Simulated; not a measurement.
**ClF2H3W: molecular dynamics**

The plan is to follow the molecule's vibrations and see whether its bonds hold. The start is relaxed first. Runs: 150 steps of 0.25 fs under a Langevin thermostat at 100 K; 40 steps of 2.5 fs under a Nosé-Hoover thermostat at 300 K.

All numbers below are computed with an electronic-structure code (RKS PBE0-D4/def2-SVP).

**1. The structure to begin with**

Bond lengths: W1–Cl2 2.390 Å, W1–H3 1.720 Å, W1–F4 1.850 Å, W1–H5 1.720 Å, W1–H6 1.720 Å, W1–F7 1.850 Å. Angles (14 of 15 angles, heavy atoms first): Cl2–W1–F4 90.0°, Cl2–W1–F7 180.0°, F4–W1–F7 90.0°, Cl2–W1–H3 90.0°, Cl2–W1–H5 90.0°, Cl2–W1–H6 90.0°, H3–W1–F4 90.0°, H3–W1–F7 90.0°, F4–W1–H5 90.0°, F4–W1–H6 180.0°, H5–W1–F7 90.0°, H6–W1–F7 90.0°, H3–W1–H5 180.0°, H3–W1–H6 90.0°.

Coordinates:

```xyz
7

W     0.0000    0.0000    0.0000
Cl    0.0000    0.0000    2.3900
H     1.7200    0.0000    0.0000
F     0.0000    1.8500    0.0000
H    -1.7200    0.0000    0.0000
H     0.0000   -1.7200    0.0000
F     0.0000    0.0000   -1.8500
```

**2. Preparing the start**

input.yaml reads:

```yaml
crystal:
  periodic: [false, false, false]
  atoms:
    - { symbol: W, position_ang: [0.0, 0.0, 0.0] }
    - { symbol: Cl, position_ang: [0.0, 0.0, 2.39] }
    - { symbol: H, position_ang: [1.72, 0.0, 0.0] }
    - { symbol: F, position_ang: [0.0, 1.85, 0.0] }
    - { symbol: H, position_ang: [-1.72, 0.0, 0.0] }
    - { symbol: H, position_ang: [0.0, -1.72, 0.0] }
    - { symbol: F, position_ang: [0.0, 0.0, -1.85] }
basis:
  gaussian: { orbitals: def2-SVP }
hamiltonian:
  xc: pbe0
  dispersion: d4
relax:
  f_tol: 0.02
  max_steps: 40
```

Run with:

```sh
$ dft run input.yaml --threads 1 --pin off --max-ram 2048MiB --backend cpu --events-out ev --progress --plain --runs-dir out
```

Output, shortened:

```text
Warning: RAYON_NUM_THREADS=1 ignored (pool sized by the plan → 1); use --threads N
[...]
Functional definition: PBE0
[...]
967 factors; integrals over basis functions are off by at most 1.9e-4 eV
[...]
mean field -19811.80720522 eV, -728.0704858665 hartree, gradient 4.2e-5 eV, S^2 0.000000; 0 other end points of the search recorded, 0 dependent functions left out
[...]
reference -19811.80725329 eV, -728.0704876332 hartree; 26, 26 occupied and 67, 67 virtual orbitals, 967 factors
relax step   1: F+E_penalty+E_count = -19811.93730127 eV  Δ(F+E_penalty+E_count) = +0.000e0 eV  max|allowed force component| = 3.857e0 eV/Å  Δτ_max = 0.0000 Å  (39 SCF iters, accepted)
[...]
relax step   3: F+E_penalty+E_count = -19814.11516781 eV  Δ(F+E_penalty+E_count) = -8.090e-1 eV  max|allowed force component| = 1.928e0 eV/Å  Δτ_max = 0.1969 Å  (38 SCF iters, accepted)
[...]
relax step   5: F+E_penalty+E_count = -19815.13248811 eV  Δ(F+E_penalty+E_count) = -3.566e-1 eV  max|allowed force component| = 4.970e-1 eV/Å  Δτ_max = 0.1966 Å  (37 SCF iters, accepted)
[...]
relax step   7: F+E_penalty+E_count = -19815.20008184 eV  Δ(F+E_penalty+E_count) = -4.019e-3 eV  max|allowed force component| = 1.656e-1 eV/Å  Δτ_max = 0.0188 Å  (39 SCF iters, accepted)
[...]
relax step   8: F+E_penalty+E_count = -19815.20060217 eV  Δ(F+E_penalty+E_count) = -5.203e-4 eV  max|allowed force component| = 9.898e-2 eV/Å  Δτ_max = 0.0112 Å  (41 SCF iters, accepted)
[...]
relax step   9: F+E_penalty+E_count = -19815.20086898 eV  Δ(F+E_penalty+E_count) = -2.668e-4 eV  max|allowed force component| = 1.145e-2 eV/Å  Δτ_max = 0.0038 Å  (40 SCF iters, accepted)
969 factors; integrals over basis functions are off by at most 1.2e-3 eV
[...]
mean field -19815.06903504 eV, -728.1903559014 hartree, gradient 1.1e-5 eV, S^2 0.000000; 1 other end points of the search recorded, 0 dependent functions left out
[...]
reference -19815.06908424 eV, -728.1903577095 hartree; 26, 26 occupied and 67, 67 virtual orbitals, 969 factors
Total energy: -19815.20091818 eV, -728.1952025176 hartree
Atom 0 at    -0.000000     0.327714     0.076397 Å, force    -0.000000    -0.003378    -0.006111 eV/Å
Atom 1 at     0.000000     0.147055     2.308638 Å, force    -0.000000     0.001172    -0.004299 eV/Å
Atom 2 at     1.312376    -0.706646     0.036653 Å, force     0.000208     0.001202    -0.000987 eV/Å
Atom 3 at     0.000000     2.230526    -0.098319 Å, force    -0.000000    -0.011450     0.001337 eV/Å
Atom 4 at    -1.312376    -0.706646     0.036653 Å, force    -0.000208     0.001202    -0.000987 eV/Å
Atom 5 at    -0.000000    -1.396105    -0.058203 Å, force     0.000000     0.011426     0.000629 eV/Å
Atom 6 at     0.000000     0.234101    -1.761820 Å, force     0.000000    -0.000174     0.010418 eV/Å
Dipole moment:    -0.000000    -0.217443     0.228397 e Å
```

It took 53 s on 1 thread of Arm Neoverse V1, shared host; peak memory 0.2 GiB.

The steps of the relaxation:

```
step  energy from step 1 (eV)  largest force component (eV/Å)
   1                   0.0000                          3.8574
   2                  -1.3689                          1.9320
   3                  -2.1779                          1.9281
   4                  -2.8386                          1.3527
   5                  -3.1952                          0.4970
   6                  -3.2588                          0.4554
   7                  -3.2628                          0.1656
   8                  -3.2633                          0.0990
   9                  -3.2636                          0.0115
```

Step 1 is the start.

After: Bond lengths: W1–Cl2 2.240 Å, W1–H3 1.671 Å, W1–F4 1.911 Å, W1–H5 1.671 Å, W1–H6 1.729 Å, W1–F7 1.841 Å. Angles (14 of 15 angles, heavy atoms first): Cl2–W1–F4 99.9°, Cl2–W1–F7 172.5°, F4–W1–F7 87.7°, Cl2–W1–H3 88.5°, Cl2–W1–H5 88.5°, Cl2–W1–H6 89.8°, H3–W1–F4 127.9°, H3–W1–F7 86.8°, F4–W1–H5 127.9°, F4–W1–H6 170.3°, H5–W1–F7 86.8°, H6–W1–F7 82.6°, H3–W1–H5 103.5°, H3–W1–H6 51.8°.

**3. Run 1**

150 steps of 0.25 fs under a Langevin thermostat at 100 K, from the relaxed start.

input.yaml reads:

```yaml
crystal:
  periodic: [false, false, false]
  atoms:
    - { symbol: W, position_ang: [0.0, 0.327714, 0.076397] }
    - { symbol: Cl, position_ang: [0.0, 0.147055, 2.308638] }
    - { symbol: H, position_ang: [1.312376, -0.706646, 0.036653] }
    - { symbol: F, position_ang: [0.0, 2.230526, -0.098319] }
    - { symbol: H, position_ang: [-1.312376, -0.706646, 0.036653] }
    - { symbol: H, position_ang: [0.0, -1.396105, -0.058203] }
    - { symbol: F, position_ang: [0.0, 0.234101, -1.76182] }
basis:
  gaussian: { orbitals: def2-SVP }
hamiltonian:
  xc: pbe0
  dispersion: d4
md:
  timestep: 0.25
  n_steps: 150
  ensemble: nvt_langevin
  temperature: 100.0
  initial_velocities: maxwell_boltzmann
  seed: 237318
  friction: 0.02
```

Run with:

```sh
$ dft run input.yaml --threads 1 --pin off --max-ram 2048MiB --backend cpu --events-out ev --progress --plain --runs-dir out
```

Output, shortened:

```text
Warning: RAYON_NUM_THREADS=1 ignored (pool sized by the plan → 1); use --threads N
[...]
Functional definition: PBE0
[...]
969 factors; integrals over basis functions are off by at most 3.4e-4 eV
[...]
mean field -19815.06901489 eV, -728.1903551609 hartree, gradient 3.7e-5 eV, S^2 0.000000; 0 other end points of the search recorded, 0 dependent functions left out
[...]
reference -19815.06906405 eV, -728.1903569675 hartree; 26, 26 occupied and 67, 67 virtual orbitals, 969 factors
md step     0: t =     0.00 fs  T =    85.7 K  F+E_penalty+E_count = -19815.20084884 eV  E_kin = 0.077556 eV  (33 SCF iters)
[...]
md step    19: t =     4.75 fs  T =    65.1 K  F+E_penalty+E_count = -19815.18837581 eV  E_kin = 0.058879 eV  (38 SCF iters, 3 dispersion substeps)
[...]
md step    38: t =     9.50 fs  T =    85.0 K  F+E_penalty+E_count = -19815.18474966 eV  E_kin = 0.076892 eV  (38 SCF iters, 3 dispersion substeps)
[...]
md step    57: t =    14.25 fs  T =   104.0 K  F+E_penalty+E_count = -19815.18370704 eV  E_kin = 0.094058 eV  (40 SCF iters, 3 dispersion substeps)
[...]
md step    74: t =    18.50 fs  T =    95.4 K  F+E_penalty+E_count = -19815.17055453 eV  E_kin = 0.086319 eV  (40 SCF iters, 3 dispersion substeps)
md step    75: t =    18.75 fs  T =    98.1 K  F+E_penalty+E_count = -19815.17065564 eV  E_kin = 0.088763 eV  (39 SCF iters, 3 dispersion substeps)
```

**4. The log goes on: dynamics from the start**

Output, continued, shortened:

```text
md step    76: t =    19.00 fs  T =    90.5 K  F+E_penalty+E_count = -19815.17084344 eV  E_kin = 0.081896 eV  (40 SCF iters, 3 dispersion substeps)
[...]
md step    94: t =    23.50 fs  T =   111.2 K  F+E_penalty+E_count = -19815.16718062 eV  E_kin = 0.100658 eV  (40 SCF iters, 3 dispersion substeps)
[...]
md step   112: t =    28.00 fs  T =   147.8 K  F+E_penalty+E_count = -19815.16266529 eV  E_kin = 0.133756 eV  (38 SCF iters, 3 dispersion substeps)
[...]
md step   130: t =    32.50 fs  T =   129.5 K  F+E_penalty+E_count = -19815.15354700 eV  E_kin = 0.117215 eV  (38 SCF iters, 3 dispersion substeps)
[...]
md step   148: t =    37.00 fs  T =    93.0 K  F+E_penalty+E_count = -19815.13435081 eV  E_kin = 0.084180 eV  (37 SCF iters, 3 dispersion substeps)
[...]
md step   149: t =    37.25 fs  T =    95.7 K  F+E_penalty+E_count = -19815.13477251 eV  E_kin = 0.086579 eV  (37 SCF iters, 3 dispersion substeps)
[...]
md step   150: t =    37.50 fs  T =    98.4 K  F+E_penalty+E_count = -19815.13507557 eV  E_kin = 0.088999 eV  (32 SCF iters, 3 dispersion substeps)
Total energy: -19815.13512410 eV, -728.1927846295 hartree
Atom 0 at    -0.015387     0.322665     0.076115 Å, force     0.215715     0.251864     1.380313 eV/Å
Atom 1 at     0.044702     0.071743     2.332118 Å, force    -0.189705     0.036316    -0.440861 eV/Å
Atom 2 at     1.491728    -0.334898     0.003689 Å, force     0.228561    -0.070467    -0.081824 eV/Å
Atom 3 at     0.114220     2.216006    -0.045554 Å, force    -0.075024     0.308859     0.118519 eV/Å
Atom 4 at    -1.014619    -1.047512    -0.070383 Å, force    -0.118953    -0.026242     0.276423 eV/Å
Atom 5 at     0.177974    -1.369283    -0.063302 Å, force    -0.000493    -0.337340    -0.220634 eV/Å
Atom 6 at    -0.154735     0.312120    -1.727222 Å, force    -0.060101    -0.162990    -1.031936 eV/Å
Dipole moment:    -0.102963    -0.265705     0.127810 e Å
```

Run time: 13 min. Hardware: 1 thread of Arm Neoverse V1, shared host; peak memory 0.19 GiB.

**5. What the atoms did**

The trajectory, every 8 steps (energies from step 0):

```
time (fs)  T (K)  potential energy change (meV/atom)
      0.0     86                                 0.0
      2.0     89                                 1.1
      4.0     72                                 2.0
      6.0     79                                 1.4
      8.0     82                                 1.6
     10.0     87                                 2.4
     12.0     86                                 2.4
     14.0    100                                 2.4
     16.0    100                                 3.5
     18.0     99                                 4.3
     20.0    111                                 4.2
     22.0    111                                 4.3
     24.0    115                                 5.0
     26.0    137                                 5.7
     28.0    148                                 5.5
     30.0    142                                 5.1
     32.0    131                                 6.2
     34.0     96                                 9.0
     36.0     93                                 9.8
     37.5     98                                 9.4
```

time (fs), T (K) and a bar:
```
      0.0         86 #######
      1.8         95 ##########
      3.2         73 ##
      5.0         66 
      6.5         81 #####
      8.2         83 ######
      9.8         81 #####
     11.5         87 #######
     13.0         81 #####
     14.8        104 ############
     16.2        101 ###########
     18.0         99 ###########
     19.5        108 ##############
     21.2        106 #############
     22.8        106 #############
     24.5        122 ###################
     26.0        137 ########################
     27.8        156 ##############################
     29.2        140 #########################
     31.0        142 #########################
     32.5        130 #####################
     34.2         96 ##########
     35.8         88 #######
     37.5         98 ###########
```

(Part 1 of 2 ends here.)
